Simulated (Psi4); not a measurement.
**LiBr (SMILES [Li][Br]) at PBE/aug-cc-pVTZ**

What is the energy change on altering one bond length of LiBr at PBE/aug-cc-pVTZ? 

The results are computed with Psi4 1.11.

4 further runs of the same task are left out: 2 that didn't finish, 2 set aside as unsound or not needed.

## (1) The structure to begin with

The species is LiBr (2 atoms), meant as a singlet with charge 0. As SMILES, `[Li][Br]`. Geometry: relaxed at PBE0-D4/def2-TZVP.

Bond lengths: Li1–Br2 2.172 Å.

## (2) Energy and gradient at PBE/aug-cc-pVTZ

Input file run.py:

```python
import psi4

psi4.set_memory(1600000000)
psi4.set_num_threads(1)
psi4.core.set_output_file('psi4.out', False)

geom = psi4.geometry("""
Li    -0.910300     0.277700    -0.476100
Br     0.939700    -0.337900     0.480100
symmetry c1
no_reorient
no_com
""")

options = {'reference': 'rks', 'puream': True, 'e_convergence': 1e-09, 'd_convergence': 1e-08, 'scf_type': 'pk', 'dft_radial_points': 99, 'dft_spherical_points': 590}
psi4.set_options(options)

E, wfn = psi4.gradient("pbe/aug-cc-pVTZ", return_wfn=True)
psi4.oeprop(wfn, "DIPOLE", "MAYER_INDICES", "QUADRUPOLE")
print('gradient / Eh bohr^-1')
print(E.np.round(6))
print(f'energy = {wfn.energy():.10f} Eh')
for k, v in sorted(psi4.core.scalar_variables().items()):
    print(f'{k:45s} {v:18.10f}')
```

On the command line:

```
$ python run.py
```

psi4.out:

```text
gradient() will perform analytic gradient computation.

   => Loading Basis Set <=

    Name: AUG-CC-PVTZ
    Role: ORBITAL
    Keyword: BASIS

         ---------------------------------------------------------
                                   SCF
                              RKS Reference
                        1 Threads,   1525 MiB Core
         ---------------------------------------------------------

  ==> Geometry <==

    Molecular point group: c1
    Full point group: C1

    Geometry (in Angstrom), charge = 0, multiplicity = 1:

       Center              X                  Y                   Z               Mass
    ------------   -----------------  -----------------  -----------------  -----------------
         LI          -0.910300000000     0.277700000000    -0.476100000000     7.016003436600
         BR           0.939700000000    -0.337900000000     0.480100000000    78.918337600000

  Running in c1 symmetry.

  Rotational constants: A =   1049.35958  B =      0.16083  C =      0.16080 [cm^-1]
  Rotational constants: A = 31459008.82319  B =   4821.49918  C =   4820.76034 [MHz]
  Nuclear repulsion =   25.586658977601275

  Charge       = 0
  Multiplicity = 1
  Electrons    = 38
  Nalpha       = 19
  Nbeta        = 19

  ==> Algorithm <==

  SCF Algorithm Type is PK.
  DIIS enabled.
  MOM disabled.
  Fractional occupation disabled.
  Guess Type is SAD.
  Energy threshold   = 1.00e-09
  Density threshold  = 1.00e-08
  Integral threshold = 1.00e-12

  ==> Primary Basis <==

  Basis Set: AUG-CC-PVTZ
    Blend: AUG-CC-PVTZ
    Number of shells: 33
    Number of basis functions: 105
    Number of Cartesian functions: 124
    Spherical Harmonics?: true
    Max angular momentum: 3

  ==> DFT Potential <==

   => LibXC <=

    Version 7.1.2

   => Composite Functional: PBE <=

    PBE GGA Exchange-Correlation Functional

    Deriv               =              1
    GGA                 =           TRUE
    Meta                =          FALSE

    Exchange Hybrid     =          FALSE
    MP2 Hybrid          =          FALSE

   => Exchange Functionals <=

    1.0000     XC_GGA_X_PBE

   => Correlation Functionals <=

    1.0000     XC_GGA_C_PBE

   => LibXC Density Thresholds  <==

    XC_GGA_C_PBE:  1.00E-12
    XC_GGA_X_PBE:  1.00E-15

   => Molecular Quadrature <=

    Radial Scheme          =       TREUTLER
    Pruning Scheme         =           NONE
    Nuclear Scheme         =       TREUTLER

    Blocking Scheme        =         OCTREE
    BS radius alpha        =              1
    Pruning alpha          =              1
    Radial Points          =             99
    Spherical Points       =            590
    Total Points           =         115293
    Total Blocks           =           1031
    Max Points             =            256
    Max Functions          =            105
    Weights Tolerance      =       1.00E-15

  ==> Integral Setup <==

  Using in-core PK algorithm.
   Calculation information:
      Number of atoms:                   2
      Number of AO shells:              33
      Number of primitives:            161
      Number of atomic orbitals:       124
      Number of basis functions:       105

      Integral cutoff                 1.00e-12
      Number of threads:                 1

  Performing in-core PK
  Using 30974790 doubles for integral storage.
  We computed 157641 shell quartets total.
  Whereas there are 157641 unique shell quartets.

  ==> DiskJK: Disk-Based J/K Matrices <==

    J tasked:                  Yes
    K tasked:                   No
    wK tasked:                  No
    Memory [MiB]:              927
    Schwarz Cutoff:          1E-12

  Cached 50.0% of DFT collocation blocks in 0.158 [GiB].

  Minimum eigenvalue in the overlap matrix is 4.7987677111E-04.
  Reciprocal condition number of the overlap matrix is 8.8002449471E-05.
    Using symmetric orthogonalization.

  ==> Pre-Iterations <==

  SCF Guess: Superposition of Atomic Densities via on-the-fly atomic UHF (no occupation information).

   -------------------------
    Irrep   Nso     Nmo
   -------------------------
     A        105     105
   -------------------------
    Total     105     105
   -------------------------

  ==> Iterations <==

                        Total Energy        Delta E     RMS |[F,P]|

   @RKS iter SAD: -2579.73575983494311   -2.57974e+03   0.00000e+00
   @RKS iter   1: -2580.94407607854828   -1.20832e+00   1.32265e-02 ADIIS/DIIS
   @RKS iter   2: -2579.16153987339430    1.78254e+00   2.02482e-02 ADIIS/DIIS
   @RKS iter   3: -2581.32161418818123   -2.16007e+00   2.67873e-03 ADIIS/DIIS
   @RKS iter   4: -2581.36423811883560   -4.26239e-02   1.82191e-03 ADIIS/DIIS
   @RKS iter   5: -2581.38537093468631   -2.11328e-02   4.48822e-04 ADIIS/DIIS
   @RKS iter   6: -2581.38676959572558   -1.39866e-03   5.84356e-05 DIIS
   @RKS iter   7: -2581.38679547408901   -2.58784e-05   5.53652e-06 DIIS
   @RKS iter   8: -2581.38679567392046   -1.99831e-07   3.90433e-07 DIIS
   @RKS iter   9: -2581.38679567481677   -8.96307e-10   1.86126e-08 DIIS
   @RKS iter  10: -2581.38679567481904   -2.27374e-12   3.91840e-09 DIIS
  Energy and wave function converged.

  ==> Post-Iterations <==

   Electrons on quadrature grid:
      Ntotal   =   37.9999995345 ; deviation = -4.655e-07

    Orbital Energies [Eh]
    ---------------------

    Doubly Occupied:

       1A   -480.940685     2A    -61.745308     3A    -55.657463
       4A    -55.657166     5A    -55.657166     6A     -8.335091
       7A     -6.204441     8A     -6.203394     9A     -6.203394
      10A     -2.408951    11A     -2.408500    12A     -2.408500
      13A     -2.407673    14A     -2.407672    15A     -1.905375
      16A     -0.620334    17A     -0.230833    18A     -0.207330
      19A     -0.207330

    Virtual:

      20A     -0.069798    21A     -0.011665    22A     -0.011665
      23A      0.005889    24A      0.006782    25A      0.019673
      26A      0.019673    27A      0.039120    28A      0.067222
      29A      0.067222    30A      0.069416    31A      0.074682
      32A      0.074682    33A      0.079719    34A      0.083461
      35A      0.083461    36A      0.109316    37A      0.111849
      38A      0.111849    39A      0.143609    40A      0.192026
      41A      0.192026    42A      0.211648    43A      0.233350
      44A      0.233350    45A      0.240109    46A      0.240109
      47A      0.251820    48A      0.254329    49A      0.254329
      50A      0.274760    51A      0.274760    52A      0.284097
      53A      0.303143    54A      0.303143    55A      0.318703
      56A      0.318703    57A      0.327247    58A      0.342752
      59A      0.342752    60A      0.413342    61A      0.563279
      62A      0.563279    63A      0.571272    64A      0.571272
      65A      0.598312    66A      0.603004    67A      0.603004
      68A      0.641392    69A      0.643727    70A      0.643727
      71A      0.656894    72A      0.672521    73A      0.672521
      74A      0.681696    75A      0.681696    76A      0.742438
      77A      0.742438    78A      0.807090    79A      0.807090
      80A      0.874350    81A      0.874350    82A      0.876303
      83A      0.944507    84A      0.956750    85A      0.956750
      86A      1.109304    87A      1.109304    88A      1.225101
      89A      1.922608    90A      1.922608    91A      1.985500
      92A      2.011298    93A      2.011298    94A      2.015528
      95A      2.015528    96A      2.044418    97A      2.097278
      98A      2.097278    99A      2.145956   100A      2.145956
     101A      2.176559   102A      2.176559   103A      2.302190
     104A      2.937036   105A      4.004335

    Final Occupation by Irrep:
              A
    DOCC [    19 ]
    NA   [    19 ]
    NB   [    19 ]

  @RKS Final Energy: -2581.38679567481904

   => Energetics <=

    Nuclear Repulsion Energy =             25.5866589776012745
    One-Electron Energy =               -3645.4900238756245017
    Two-Electron Energy =                1131.3265389950511235
    DFT Exchange-Correlation Energy =     -92.8099697718469798
    Empirical Dispersion Energy =           0.0000000000000000
    VV10 Nonlocal Energy =                  0.0000000000000000
    Total Energy =                      -2581.3867956748190409

Computation Completed

Properties will be evaluated at   0.000000,   0.000000,   0.000000 [a0]

Properties computed using the SCF density matrix

 Multipole Moments:

 ------------------------------------------------------------------------------------
     Multipole            Electronic (a.u.)      Nuclear  (a.u.)        Total (a.u.)
 ------------------------------------------------------------------------------------

 L = 1.  Multiply by 2.5417464519 to convert [e a0] to [Debye]
 Dipole X            :        -59.3212656           56.9914943           -2.3297712
 Dipole Y            :         21.5497623          -20.7745152            0.7752471
 Dipole Z            :        -30.2590940           29.0549171           -1.2041769
 Magnitude           :                                                    2.7347549

 ------------------------------------------------------------------------------------

	total time  =         26 seconds =       0.43 minutes

         ------------------------------------------------------------
                                   SCF GRAD
         ------------------------------------------------------------

  ==> Geometry <==

    Molecular point group: c1
    Full point group: C1

    Geometry (in Angstrom), charge = 0, multiplicity = 1:

       Center              X                  Y                   Z               Mass
    ------------   -----------------  -----------------  -----------------  -----------------
         LI          -0.910300000000     0.277700000000    -0.476100000000     7.016003436600
         BR           0.939700000000    -0.337900000000     0.480100000000    78.918337600000

  Nuclear repulsion =   25.586658977601275

  ==> Basis Set <==

  Basis Set: AUG-CC-PVTZ
    Blend: AUG-CC-PVTZ
    Number of shells: 33
    Number of basis functions: 105
    Number of Cartesian functions: 124
    Spherical Harmonics?: true
    Max angular momentum: 3

  ==> DirectJKGrad: Integral-Direct SCF Gradients <==

    Gradient:                    1
    J tasked:                  Yes
    K tasked:                   No
    wK tasked:                  No
    Integrals threads:           1
    Schwarz Cutoff:          1E-12

  ==> DFT Potential <==

   => LibXC <=

    Version 7.1.2

   => Composite Functional: PBE <=

    PBE GGA Exchange-Correlation Functional

    Deriv               =              1
    GGA                 =           TRUE
    Meta                =          FALSE

    Exchange Hybrid     =          FALSE
    MP2 Hybrid          =          FALSE

   => Exchange Functionals <=

    1.0000     XC_GGA_X_PBE

   => Correlation Functionals <=

    1.0000     XC_GGA_C_PBE

   => LibXC Density Thresholds  <==

    XC_GGA_C_PBE:  1.00E-12
    XC_GGA_X_PBE:  1.00E-15

   => Molecular Quadrature <=

    Radial Scheme          =       TREUTLER
    Pruning Scheme         =           NONE
    Nuclear Scheme         =       TREUTLER

    Blocking Scheme        =         OCTREE
    BS radius alpha        =              1
    Pruning alpha          =              1
    Radial Points          =             99
    Spherical Points       =            590
    Total Points           =         115293
    Total Blocks           =           1031
    Max Points             =            256
    Max Functions          =            105
    Weights Tolerance      =       1.00E-15

  -Total Gradient:
     Atom            X                  Y                   Z
    ------   -----------------  -----------------  -----------------
       1        0.001323391248    -0.000440367379     0.000684014438
       2       -0.001340890484     0.000446190388    -0.000693059319

	total time  =         61 seconds =       1.02 minutes

Properties will be evaluated at   0.000000,   0.000000,   0.000000 [a0]
OEProp: No title given, name of density matrix used for the following properties is 'SCF density'

 Multipole Moments:

 ------------------------------------------------------------------------------------
     Multipole            Electronic (a.u.)      Nuclear  (a.u.)        Total (a.u.)
 ------------------------------------------------------------------------------------

 L = 1.  Multiply by 2.5417464519 to convert [e a0] to [Debye]
 Dipole X            :        -59.3212656           56.9914943           -2.3297712
 Dipole Y            :         21.5497623          -20.7745152            0.7752471
 Dipole Z            :        -30.2590940           29.0549171           -1.2041769
 Magnitude           :                                                    2.7347549

 L = 2.  Multiply by 1.3450342976 to convert [e a0^2] to [Debye ang]
 Quadrupole XX       :       -133.6623084          119.2457161          -14.4165924
 Quadrupole XY       :         41.6168823          -42.3947281           -0.7778458
 Quadrupole XZ       :        -59.6257874           61.0310351            1.4052476
 Quadrupole YY       :        -31.9625681           15.0967702          -16.8657979
 Quadrupole YZ       :         21.2823396          -21.6925817           -0.4102421
 Quadrupole ZZ       :        -47.5860788           31.2374396          -16.3486392
 Traceless XX        :        -62.5919900           64.0524075            1.4604175
 Traceless YY        :         39.1077504          -40.0965384           -0.9887880
 Traceless ZZ        :         23.4842396          -23.9558690           -0.4716294

 ------------------------------------------------------------------------------------

  Mayer Bond Indices:

  Irrep: 1 Size: 2 x 2

                 1                   2

    1     0.00000000000000     1.10694205433801
    2     1.10694205433801     0.00000000000000

  Atomic Valences:

 #  #
 Irrep: 1
      1:    1.106942054338012
      2:    1.106942054338012
```

The script printed:

```text
gradient / Eh bohr^-1
[[ 0.001323 -0.00044   0.000684]
 [-0.001341  0.000446 -0.000693]]
energy = -2581.3867956748 Eh
CURRENT ENERGY                                  -2581.3867956748
CURRENT REFERENCE ENERGY                        -2581.3867956748
DD SOLVATION ENERGY                                 0.0000000000
DFT FUNCTIONAL TOTAL ENERGY                     -2581.3867956748
DFT TOTAL ENERGY                                -2581.3867956748
DFT VV10 ENERGY                                     0.0000000000
DFT XC ENERGY                                     -92.8099697718
GRID ELECTRONS ALPHA                               18.9999997673
GRID ELECTRONS BETA                                18.9999997673
GRID ELECTRONS TOTAL                               37.9999995345
NUCLEAR REPULSION ENERGY                           25.5866589776
ONE-ELECTRON ENERGY                             -3645.4900238756
PCM POLARIZATION ENERGY                             0.0000000000
PE ENERGY                                           0.0000000000
SCF ITERATION ENERGY                            -2581.3867956748
SCF ITERATIONS                                     10.0000000000
SCF TOTAL ENERGY                                -2581.3867956748
TWO-ELECTRON ENERGY                              1131.3265389951
XC GRID RADIAL POINTS                              99.0000000000
XC GRID SPHERICAL POINTS                          590.0000000000
XC GRID TOTAL POINTS                           115293.0000000000
```

Wall time 88 s (1 thread of Intel Xeon Platinum 8375C at 2.90GHz (Ice Lake), shared host); peak memory 1.4 GiB.

[end of part 1 of 2]
